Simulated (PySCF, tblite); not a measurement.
# C3H8BBrN2: geometry, infrared bands and NMR shifts

Aim: predict the infrared bands and NMR shifts of C3H8BBrN2 (`CC#[N+][B@-](C)(N)Br`).

The runs use tblite 0.8.0 and PySCF 2.14.0, with density-fitted response routines of our own; the level of theory stands in each step. All values are computed, except where a source is named. Atoms are numbered from 0 throughout.

## (1) Starting geometry

15 atoms, charge 0, multiplicity 1; geometry from: force field or distance geometry start.

Bonds of the start (Å): C0–C1 1.48, C1–N2 1.14, N2–B3 1.51, B3–C4 1.60, B3–N5 1.55, B3–Br6 2.01, C0–H7 1.10, C0–H8 1.12, C0–H9 1.10, C4–H10 1.13, C4–H11 1.13, C4–H12 1.12, N5–H13 1.04, N5–H14 1.05.

## (2) Optimising the geometry with GFN2-xTB

Job settings and geometry (Å):

```
{"job": {"kind": "relax", "xc": "GFN2-xTB", "basis": "xTB"}, "charge": 0, "multiplicity": 1}
C      2.900200     0.162000     0.523300
C      1.472500     0.158800     0.128600
N      0.373800     0.154200    -0.178800
B     -1.064300     0.162500    -0.626500
C     -1.956400     0.497200     0.664500
N     -1.392900    -1.266000    -1.142900
Br    -1.347000     1.530000    -2.073300
H      3.211000    -0.872600     0.752100
H      3.532500     0.536400    -0.317200
H      3.018500     0.757300     1.435300
H     -2.731200     1.239100     0.299300
H     -2.484600    -0.439300     0.998600
H     -1.374100     0.928100     1.512900
H     -1.622900    -1.905700    -0.356100
H     -0.539300    -1.634200    -1.641600
```

The run is started by

```
OMP_NUM_THREADS=1 python probes_run.py task.json out
```

The driver reads the jobs from task.json and runs them one after another.

Standard output:

```text
step      E/eV     max force
  0    -589.28398    3.033
  1    -589.38521    5.094
  2    -589.58048    1.274
  3    -589.62758    0.657
  4    -589.66025    0.626
  5    -589.69489    0.657
  6    -589.72745    0.711
  7    -589.75123    0.397
  8    -589.76129    0.200
  9    -589.76844    0.247
 10    -589.77478    0.245
 11    -589.78080    0.233
 12    -589.78610    0.166
 13    -589.79044    0.181
 14    -589.79450    0.218
 15    -589.79863    0.174
 16    -589.80188    0.140
 17    -589.80430    0.142
 18    -589.80662    0.197
 19    -589.80885    0.181
 20    -589.81064    0.098
 21    -589.81201    0.093
 22    -589.81344    0.151
 23    -589.81552    0.225
 24    -589.81823    0.223
 25    -589.82079    0.123
 26    -589.82266    0.095
 27    -589.82414    0.136
 28    -589.82550    0.197
 29    -589.82719    0.165
 30    -589.82949    0.133
 31    -589.83170    0.151
 32    -589.83413    0.211
 33    -589.83795    0.239
 34    -589.84268    0.246
 35    -589.84838    0.314
 36    -589.85551    0.338
 37    -589.86433    0.288
 38    -589.85037    0.919
 39    -589.88396    0.466
 40    -589.89573    0.593
 41    -589.92419    0.785
 42    -589.94195    0.468
 43    -589.96376    0.517
 44    -590.00686    2.026
 45    -590.02792    1.390
 46    -590.04683    0.497
 47    -590.06179    0.742
 48    -590.07890    0.731
 49    -590.09672    0.461
 50    -590.10523    0.268
 51    -590.11262    0.612
 52    -590.12197    0.553
 53    -590.13498    0.394
 54    -590.14226    0.169
 55    -590.14604    0.168
 56    -590.14858    0.139
 57    -590.15131    0.125
 58    -590.15348    0.118
 59    -590.15497    0.094
 60    -590.15591    0.100
 61    -590.15671    0.081
 62    -590.15746    0.131
 63    -590.15815    0.172
 64    -590.15881    0.165
 65    -590.15951    0.142
 66    -590.16025    0.083
 67    -590.16089    0.063
 68    -590.16129    0.052
 69    -590.16161    0.078
 70    -590.16206    0.081
 71    -590.16263    0.083
 72    -590.16318    0.069
 73    -590.16361    0.046
 74    -590.16398    0.050
 75    -590.16440    0.052
 76    -590.16489    0.070
 77    -590.16533    0.062
 78    -590.16580    0.072
 79    -590.16643    0.084
 80    -590.16793    0.120
 81    -590.17055    0.185
 82    -590.17436    0.284
 83    -590.17881    0.314
 84    -590.18410    0.584
 85    -590.18790    0.281
 86    -590.19356    0.348
 87    -590.19811    0.408
 88    -590.20448    0.210
 89    -590.21052    0.141
 90    -590.21451    0.298
 91    -590.21647    0.487
 92    -590.21911    0.291
 93    -590.22114    0.157
 94    -590.22272    0.268
 95    -590.22479    0.155
 96    -590.22626    0.104
 97    -590.22832    0.137
 98    -590.23085    0.155
 99    -590.23239    0.101
100    -590.23387    0.088
101    -590.23483    0.130
102    -590.23549    0.077
103    -590.23615    0.089
104    -590.23686    0.086
105    -590.23749    0.068
106    -590.23780    0.053
107    -590.23799    0.037
108    -590.23831    0.066
109    -590.23877    0.050
110    -590.23942    0.114
111    -590.24025    0.102
112    -590.24128    0.095
113    -590.24284    0.111
114    -590.24550    0.154
115    -590.24867    0.174
116    -590.25167    0.192
117    -590.25326    0.269
118    -590.25380    0.129
119    -590.25522    0.171
120    -590.25621    0.220
121    -590.25698    0.110
122    -590.25744    0.168
123    -590.25794    0.109
124    -590.25853    0.104
125    -590.25895    0.055
126    -590.25913    0.054
127    -590.25924    0.030
128    -590.25933    0.030
129    -590.25948    0.028
130    -590.25962    0.060
131    -590.25979    0.044
132    -590.25992    0.058
133    -590.26007    0.039
134    -590.26028    0.037
135    -590.26050    0.034
136    -590.26064    0.035
137    -590.26073    0.037
138    -590.26080    0.027
139    -590.26085    0.018
140    -590.26089    0.011
141    -590.26090    0.011
142    -590.26092    0.010
```

Relaxation path: (not every step is listed)

| step | energy from step 0 (eV) | largest force (eV/Å) |
| --- | --- | --- |
| 0 | 0.0000 | 3.0330 |
| 1 | -0.1012 | 5.0941 |
| 2 | -0.2965 | 1.2745 |
| 3 | -0.3436 | 0.6569 |
| 4 | -0.3763 | 0.6257 |
| 5 | -0.4109 | 0.6573 |
| 6 | -0.4435 | 0.7111 |
| 7 | -0.4672 | 0.3972 |
| 8 | -0.4773 | 0.1999 |
| 20 | -0.5267 | 0.0984 |
| 32 | -0.5501 | 0.2115 |
| 44 | -0.7229 | 2.0265 |
| 56 | -0.8646 | 0.1388 |
| 68 | -0.8773 | 0.0515 |
| 80 | -0.8839 | 0.1200 |
| 92 | -0.9351 | 0.2907 |
| 104 | -0.9529 | 0.0864 |
| 116 | -0.9677 | 0.1920 |
| 128 | -0.9753 | 0.0302 |
| 137 | -0.9767 | 0.0366 |
| 138 | -0.9768 | 0.0270 |
| 139 | -0.9769 | 0.0182 |
| 140 | -0.9769 | 0.0108 |
| 141 | -0.9769 | 0.0108 |
| 142 | -0.9769 | 0.0100 |

Close pairs (by a distance rule), those that changed most:

| bond | before (Å) | after (Å) | change (Å) |
| --- | --- | --- | --- |
| N2–B3 | 1.506 | 3.166 | +1.660 |
| B3–N5 | 1.554 | 1.378 | -0.176 |
| B3–Br6 | 2.011 | 1.905 | -0.106 |
| C0–C1 | 1.481 | 1.433 | -0.049 |
| N5–H14 | 1.055 | 1.008 | -0.047 |
| C4–H10 | 1.133 | 1.091 | -0.043 |
| C4–H11 | 1.126 | 1.088 | -0.038 |
| N5–H13 | 1.040 | 1.006 | -0.034 |

The final coordinates are the input of the step that follows.

## (3) Vibrational analysis with GFN2-xTB

Job settings and geometry (Å):

```
{"job": {"kind": "ir", "xc": "GFN2-xTB", "basis": "xTB"}, "charge": 0, "multiplicity": 1}
C      2.899332     0.341819     0.309926
C      1.811443    -0.431691     0.830399
N      0.936841    -1.047708     1.235752
B     -1.335058     0.053894    -0.673986
C     -2.281700     0.687093     0.418035
N     -1.314269    -1.289706    -0.979651
Br    -0.162505     1.181926    -1.665248
H      3.697350    -0.324470    -0.014826
H      2.546478     0.928501    -0.538691
H      3.275138     1.010903     1.082632
H     -2.885160     1.499261     0.011009
H     -2.958696    -0.040382     0.859844
H     -1.695174     1.118902     1.229746
H     -1.853012    -1.974788    -0.478195
H     -0.685422    -1.705564    -1.648658
```

Standard output:

```text
mode    cm-1     km/mol
  1       9.6      2.31
  2      24.1     11.15
  3      39.9      1.44
  4      60.2      0.21
  5      65.8      1.21
  6      76.8     10.62
  7      97.9     18.95
  8     240.5      4.50
  9     292.2      1.65
 10     350.6     17.20
 11     391.0      3.10
 12     396.1      3.39
 13     503.6      1.33
 14     532.1      2.67
 15     645.0    200.18
 16     824.5      6.32
 17     868.0     65.35
 18     875.1     14.72
 19     999.2      9.93
 20    1000.3     11.35
 21    1001.3     34.89
 22    1069.6    196.22
 23    1370.6     42.47
 24    1380.9    125.68
 25    1402.3     56.49
 26    1419.1      4.33
 27    1419.6      8.90
 28    1489.9      3.11
 29    1492.8      1.38
 30    1537.9    196.73
 31    2415.4    171.51
 32    2995.8     21.03
 33    3011.0     34.06
 34    3013.9      0.35
 35    3020.6      3.33
 36    3022.2      2.75
 37    3036.8     18.01
 38    3479.9     14.89
 39    3526.3      0.52
```

The strongest bands and the atoms that carry them (share of the mass-weighted mode):

| cm⁻¹ | km/mol | atoms |
| --- | --- | --- |
| 645 | 200.2 | H14 40 %, H13 36 %, N5 22 % |
| 868 | 65.3 | H12 38 %, C4 19 %, H10 14 %, B3 13 % |
| 1070 | 196.2 | B3 52 %, C4 12 %, H11 11 % |
| 1371 | 42.5 | H8 29 %, C0 24 %, H7 23 %, H9 23 % |
| 1381 | 125.7 | B3 56 %, N5 14 %, H14 12 % |
| 1402 | 56.5 | H12 30 %, H10 29 %, H11 20 %, C4 19 % |
| 1538 | 196.7 | H14 36 %, H13 35 %, N5 21 % |
| 2415 | 171.5 | C1 60 %, N2 39 % |

The optimised geometry no longer has the bonds of the starting formula, so what follows describes that rearranged structure.

## (4) Shielding tensors: PBE0/pcSseg-1

Settings changed since step 3:

```diff
@@ -1,2 +1,2 @@
-{"job": {"kind": "ir", "xc": "GFN2-xTB", "basis": "xTB"}, "charge": 0, "multiplicity": 1}
+{"job": {"kind": "nmr", "xc": "PBE0", "basis": "pcSseg-1"}, "charge": 0, "multiplicity": 1}
 C      2.899332     0.341819     0.309926
```

Level: GIAO PBE0/pcSseg-1 NMR shielding, non-relativistic, gas phase.

Standard output:

```text
coarse grid: 58072 points
cycle   1  E = -2826.7288457352  dE = -5.711e-01  |g| = 8.822e-01  |ddm| = 3.445e+00
cycle   2  E = -2826.5932100748  dE =  1.356e-01  |g| = 1.039e+00  |ddm| = 1.175e+00
cycle   3  E = -2826.7737995094  dE = -1.806e-01  |g| = 4.533e-01  |ddm| = 9.501e-01
cycle   4  E = -2826.8156042920  dE = -4.180e-02  |g| = 9.574e-02  |ddm| = 2.903e-01
cycle   5  E = -2826.8174310244  dE = -1.827e-03  |g| = 2.322e-02  |ddm| = 7.782e-02
cycle   6  E = -2826.8175451931  dE = -1.142e-04  |g| = 6.589e-03  |ddm| = 2.013e-02
cycle   7  E = -2826.8175548703  dE = -9.677e-06  |g| = 1.283e-03  |ddm| = 5.089e-03
final grid: 122872 points
cycle   8  E = -2826.8175363031  dE =  1.809e-07  |g| = 1.560e-03  |ddm| = 2.502e-03
cycle   9  E = -2826.8175357989  dE =  5.042e-07  |g| = 2.155e-03  |ddm| = 2.778e-03
cycle  10  E = -2826.8175368906  dE = -1.092e-06  |g| = 3.144e-04  |ddm| = 1.571e-03
cycle  11  E = -2826.8175369115  dE = -2.093e-08  |g| = 7.208e-05  |ddm| = 2.255e-04
cycle  12  E = -2826.8175369125  dE = -9.968e-10  |g| = 1.480e-05  |ddm| = 5.137e-05
converged SCF energy = -2826.8175369125

GIAO shielding tensors (ppm)
atom      isotropic    diamagn.    paramagn.     s11        s22        s33       span
  0 C      184.617     251.726     -67.109    174.308    181.543    197.999     23.692
  1 C       63.145     266.925    -203.780    -50.280    -45.545    285.260    335.539
  2 N      -32.613     342.108    -374.722   -206.914   -193.957    303.030    509.944
  3 B       58.339     192.341    -134.003     22.700     53.267     99.049     76.349
  4 C      177.951     252.485     -74.534    165.037    172.967    195.849     30.813
  5 N      147.256     319.082    -171.825     58.948    185.695    197.126    138.179
  6 Br    2502.191    3128.929    -626.738   2111.599   2603.548   2791.427    679.828
  7 H       29.908      27.015       2.893     25.375     27.158     37.192     11.818
  8 H       29.137      32.328      -3.191     22.109     29.436     35.866     13.757
  9 H       29.899      27.686       2.213     25.456     27.125     37.116     11.659
 10 H       30.969      29.306       1.662     26.317     29.695     36.894     10.577
 11 H       31.257      30.716       0.541     26.744     28.887     38.140     11.396
 12 H       30.729      32.872      -2.142     26.612     29.694     35.881      9.269
 13 H       27.528      31.860      -4.332     22.696     24.363     35.526     12.830
 14 H       27.599      33.056      -5.456     22.511     25.655     34.632     12.121
```

It took 36 s on 1 thread of Arm Neoverse V1, shared host; peak memory 0.96 GiB.

The references, computed at this level on geometries of the same kind, shield at (ppm): 1H TMS 31.72, 13C TMS 186.9, 15N NH3 267.7, 11B BF3·OEt2 100.1, 79Br HBr 2622. Their shielding less the atom's gives the shift. The references are single molecules in the gas phase, so shifts against H2O, NH3, PH3, H3PO4 or CFCl3 are not on the usual liquid scales and can be off by tens of ppm. Each atom is listed at this fixed geometry, with no averaging over motion; a spectrum would average atoms that exchange fast.

| atoms | σ (ppm) | δ (ppm) |
| --- | --- | --- |
| C1 | 63.1 | 123.8 |
| C4 | 178.0 | 9.0 |
| C0 | 184.6 | 2.3 |
| H13 | 27.53 | 4.19 |
| H14 | 27.60 | 4.12 |
| H8 | 29.14 | 2.58 |
| H9 | 29.90 | 1.82 |
| H7 | 29.91 | 1.81 |
| H12 | 30.73 | 0.99 |
| H10 | 30.97 | 0.75 |
| H11 | 31.26 | 0.46 |
| N2 | -32.6 | 300.3 |
| N5 | 147.3 | 120.5 |
| B3 | 58.3 | 41.7 |
| Br6 | 2502 | 120 |

Charges from the same density, by scheme (e):

| atoms | Mulliken | IAO | Hirshfeld | ESP fit |
| --- | --- | --- | --- | --- |
| C0 | -0.23 | -0.46 | -0.08 | -0.73 |
| C1 | 0.00 | 0.16 | 0.09 | 0.51 |
| N2 | -0.29 | -0.26 | -0.22 | -0.50 |
| B3 | 0.47 | 0.19 | 0.16 | 0.52 |
| C4 | -0.49 | -0.58 | -0.20 | -0.60 |
| N5 | -0.42 | -0.53 | -0.24 | -0.91 |
| Br6 | -0.33 | -0.11 | -0.09 | -0.24 |

Mayer bond orders: C0–C1 1.04, C1–N2 3.01, N2–B3 0.01, B3–C4 1.04, B3–N5 1.37, B3–Br6 0.94.

Orbitals, density, ELF and potential are computed afterwards from the orbital file.

Frontier orbitals at PBE0/pcSseg-1, with the share of their density that lies nearest to each atom:

| orbital | energy (eV) | lies on |
| --- | --- | --- |
| HOMO | -7.78 | Br6 47 %; N5 35 % |
| LUMO | 0.79 | B3 44 %; N5 11 %; Br6 9 % |

ELF in a plane through or near 5 of the atoms.

Ten even steps from ' ' (0.00) to '@' (1.00):
```
                                                        
                                                        
                                                        
                                                        
                              ..====..                  
          ==**++..            **@@%%++::--::            
        ##@@@@@@**            **@@@@##****==..          
      ..%%@@@@@@##            ::##%%--++**--            
        --%%@@##++==--::      ..**##--==**--..          
        ::++**--::##++==..    ::**@@%%****==..          
      ++@@@@@@##**##++++::  ..==------....              
      ##@@@@@@%%--==++==..  ::##%%**--                  
      ::@@@@@@==  ..::::    ==%%**==##--                
        ::**==              ==##++++%%**..              
                            **##**++**==..              
                            ==**--....                  
                                                        
                                                        
                                                        
                                                        
```
The map spans 12.5 Å across and 9.7 Å up, centred on the molecule. Atoms in the plane (x, y in Å): C0 (-2.9, 0.2), C4 (2.2, 1.0), N5 (1.4, -1.5), H7 (-3.7, -0.6), H9 (-3.4, 1.2).

On the surface of density 0.002 e/bohr³ the electrostatic potential runs from -1.63 V near N2 to 1.58 V near H13.

## (5) Summary of results

| quantity | value |
| --- | --- |
| strongest single infrared mode (GFN2-xTB) | 645 cm⁻¹, 200 km/mol |
| zero-point energy (GFN2-xTB) | 70.6 kcal/mol |
| 13C shifts against TMS (PBE0/pcSseg-1) | 123.8, 9.0, 2.3 ppm |
| 1H shifts against TMS (PBE0/pcSseg-1) | 4.19, 4.12, 2.58, 1.82, 1.81, 0.99, 0.75, 0.46 ppm |
| 15N shifts against NH3 (PBE0/pcSseg-1) | 300.3, 120.5 ppm |
| 11B shifts against BF3·OEt2 (PBE0/pcSseg-1) | 41.7 ppm |
| 79Br shifts against HBr (PBE0/pcSseg-1) | 120 ppm |
| surface potential, least and greatest | -1.63 V and 1.58 V |

Over 142 steps the energy fell by 0.977 eV; of the close pairs, N2–B3 changed most, 1.506 to 3.166 Å. All 39 modes are real, so the xTB geometry is a minimum. The strongest single mode, at 645 cm⁻¹, moves mainly H14 and H13. Unscaled tight-binding wavenumbers are off by several per cent, some by more. Its intensities can rank the bands wrongly. The structure rearranged or came apart on optimisation; the results belong to the end geometry, not to the formula as drawn. Shifts at one fixed geometry are not the observed spectrum, which averages over the motion. At PBE0/pcSseg-1: The largest span, 680 ppm, is at Br6, where the paramagnetic term is -627 ppm. Spin-orbit coupling is left out, which matters for shieldings and couplings at and beside the heavy atoms.
